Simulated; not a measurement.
# H2Se: the cost of one run

Method: DFT PBE, scalar-relativistic, plane waves, PAW.

**1. The structure to begin with**

It takes space group I4/mcm (No. 140, tetragonal). Conventional cell: a = 6.623 Å, b = 6.623 Å, c = 5.099 Å, α = 90.00°, β = 90.00°, γ = 90.00°. Around H (site symmetry m2m) lie 4 Se at 2.80 Å and 3 H at 2.97 to 3.07 Å. Se (site symmetry 422) is surrounded by 2 Se at 2.55 Å and 8 H at 2.80 Å.

As a file:

```
H Se
1.0
    -3.31174    3.31174    2.54958
     3.31174   -3.31174    2.54958
     3.31174    3.31174   -2.54958
H Se
4 2
Cartesian
  4.3616 1.0498 0.0000
  2.2619 1.0498 2.5496
  -1.0498 2.2619 2.5496
  1.0498 2.2619 0.0000
  0.0000 0.0000 3.8244
  0.0000 0.0000 1.2748
```

This is candidate A: Th2Ag type (I4/mcm, No. 140).

(A quick probe on a coarse mesh, which set the mesh and smearing, is not shown.)

**3. A loose first relaxation (candidate A)**

Contents of input.yaml:

```yaml
crystal:
  lattice:
    - [-3.3117427173, 3.3117427173, 2.549575081]
    - [3.3117427173, -3.3117427173, 2.549575081]
    - [3.3117427173, 3.3117427173, -2.549575081]
  atoms:
    - { symbol: H, position: [0.1585, 0.6585, 0.817] }
    - { symbol: H, position: [0.6585, 0.8415, 0.5] }
    - { symbol: H, position: [0.8415, 0.3415, 0.183] }
    - { symbol: H, position: [0.3415, 0.1585, 0.5] }
    - { symbol: Se, position: [0.75, 0.75, 0.0] }
    - { symbol: Se, position: [0.25, 0.25, 0.0] }
basis:
  ecutwfc: 420
kpoints:
  mp_grid: { grid: [4, 4, 4] }
hamiltonian:
  xc: pbe
scf:
  occupations: { method: gaussian, width: 0.1 }
  lower_state_search: "off"
output:
  forces: true
  stress: true
  eigenvalues: true
relax:
  adjacent_minimum: "off"
  f_tol: 0.04
  max_steps: 70
  cell: { stress_tol: 0.4 }
```

On the command line:

```bash
> dft run input.yaml --threads 1 --pin off --max-ram 2560MiB --backend cpu --events-out ev --progress --plain --runs-dir out
```

What time and memory should one allow on 1 thread of Intel Xeon 6975P-C (Granite Rapids), shared host?

About 14 s, with a peak of 0.39 GiB.
